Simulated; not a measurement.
**UHF/STO-3G run of CH3Cl2Si (SMILES [CH2][SiH](Cl)Cl)**

What is the vertical doublet–quartet gap of CH3Cl2Si at UHF/STO-3G? 

The calculation is run with an electronic-structure code.

58 further runs of the same task are left out: 2 that didn't finish, 56 set aside as unsound or not needed. Runs told in other sessions of the task aren't counted.

## Step 1: The molecule

CH3Cl2Si has 7 atoms, charge 0, and is taken as a doublet. As SMILES, `[CH2][SiH](Cl)Cl`. The shape is that of a PBE0-D4/def2-TZVP optimisation. This is one conformer, not always the lowest.

Bond lengths: C1–Si2 1.823 Å, Si2–Cl3 2.049 Å, Si2–Cl4 2.049 Å, C1–H5 1.085 Å, C1–H6 1.085 Å, Si2–H7 1.475 Å. Angles: C1–Si2–Cl3 110.0°, C1–Si2–Cl4 110.0°, Cl3–Si2–Cl4 107.9°, C1–Si2–H7 112.5°, Cl3–Si2–H7 108.1°, Cl4–Si2–H7 108.2°, Si2–C1–H5 122.1°, Si2–C1–H6 122.1°, H5–C1–H6 115.8°.

## Step 2: The energy at UHF/STO-3G

job.yaml reads:

```yaml
crystal:
  periodic: [false, false, false]
  atoms:
    - {symbol: C, position_ang: [-0.692700, 0.892600, 0.197500]}
    - {symbol: Si, position_ang: [0.466300, -0.499500, -0.003900]}
    - {symbol: Cl, position_ang: [1.593800, -0.235400, -1.694300]}
    - {symbol: Cl, position_ang: [-0.574000, -2.252500, -0.209200]}
    - {symbol: H, position_ang: [-1.447700, 1.127200, -0.545500]}
    - {symbol: H, position_ang: [-0.668800, 1.540600, 1.067500]}
    - {symbol: H, position_ang: [1.384500, -0.641000, 1.142000]}
basis:
  gaussian: {orbitals: STO-3G}
magnetization: {spin_polarized: true, initial_magnetization: 1}
accuracy: high
hamiltonian: {xc: hf}
output: {orbitals: {seedname: orbitals}}
```

Launch:

```bash
$ dft run job.yaml --threads 1 --pin off --max-ram 3480MiB --events-out events.jsonl --progress --plain --runs-dir runs
```

Log:

```text
Warning: RAYON_NUM_THREADS=1 ignored (pool sized by the plan → 1); use --threads N
Functional definition: HF
  name "HF"
  exchange = exact_x
  correlation = 0
693 factors; integrals over basis functions are off by at most 1.9e-8 eV
mean field evaluation 1: about -33576.2659 eV, gradient 1.4e1 eV
mean field evaluation 2: about -33576.3263 eV, gradient 1.4e1 eV
mean field evaluation 4: about -33578.4401 eV, gradient 1.2e0 eV
mean field evaluation 8: about -33578.4633 eV, gradient 1.8e-2 eV
mean field -33578.46326888 eV, -1233.9857648314 hartree, gradient 1.5e-8 eV, S^2 0.766052; 0 other end points of the search recorded, 0 dependent functions left out
reference -33578.46326888 eV, -1233.9857648314 hartree; 29, 28 occupied and 6, 7 virtual orbitals, 693 factors
Total energy: -33578.46326888 eV, -1233.9857648314 hartree
```

Run time: 0.46 s. Hardware: 1 thread of Arm Neoverse V2, shared host; peak memory 0.1 GiB.

## Step 3: The quartet, same level

molecule.yaml reads:

```yaml
crystal:
  periodic: [false, false, false]
  atoms:
    - symbol: C
      position_ang: [-0.692700, 0.892600, 0.197500]
    - symbol: Si
      position_ang: [0.466300, -0.499500, -0.003900]
    - symbol: Cl
      position_ang: [1.593800, -0.235400, -1.694300]
    - symbol: Cl
      position_ang: [-0.574000, -2.252500, -0.209200]
    - symbol: H
      position_ang: [-1.447700, 1.127200, -0.545500]
    - symbol: H
      position_ang: [-0.668800, 1.540600, 1.067500]
    - symbol: H
      position_ang: [1.384500, -0.641000, 1.142000]
basis:
  gaussian:
    orbitals: STO-3G
magnetization:
  spin_polarized: true
  initial_magnetization: 3
hamiltonian:
  xc: hf
accuracy: high
output: {orbitals: {seedname: orbitals}}
```

Launch:

```bash
$ dft run molecule.yaml --threads 1 --pin off --max-ram 3480MiB --events-out events.jsonl --progress --plain --runs-dir runs
```

Log (excerpt; [...] marks lines left out):

```text
Warning: RAYON_NUM_THREADS=1 ignored (pool sized by the plan → 1); use --threads N
[... 2 set-up lines as earlier in the session ...]
[...]
694 factors; integrals over basis functions are off by at most 1.9e-8 eV
[...]
mean field -33569.20882705 eV, -1233.6456703672 hartree, gradient 1.7e-8 eV, S^2 3.766112; 3 other end points of the search recorded, 0 dependent functions left out
reference -33569.20882705 eV, -1233.6456703672 hartree; 30, 27 occupied and 5, 8 virtual orbitals, 694 factors
Total energy: -33569.20882705 eV, -1233.6456703672 hartree
```

It took 1.9 s on 1 thread of Arm Neoverse V2, shared host; peak memory 0.11 GiB.

## Step 4: Outcome

At UHF/STO-3G:

| quantity | value |
| --- | --- |
| doublet: total energy | -1233.98576 Eh |
| doublet: HOMO energy (highest over α and β) | -10.41 eV |
| doublet: LUMO energy (lowest over α and β) | 6.05 eV |
| doublet: ⟨S²⟩ | 0.766 |
| quartet: total energy | -1233.64567 Eh |
| quartet: HOMO energy (highest over α and β) | -1.20 eV |
| quartet: LUMO energy (lowest over α and β) | -0.86 eV |
| quartet: ⟨S²⟩ | 3.766 |
| vertical energy of the quartet above the doublet | 9.254 eV |

At this shape the quartet lies 9.25 eV (893 kJ/mol) above the doublet. In a minimal basis such a difference can be off by several eV, whatever the method.
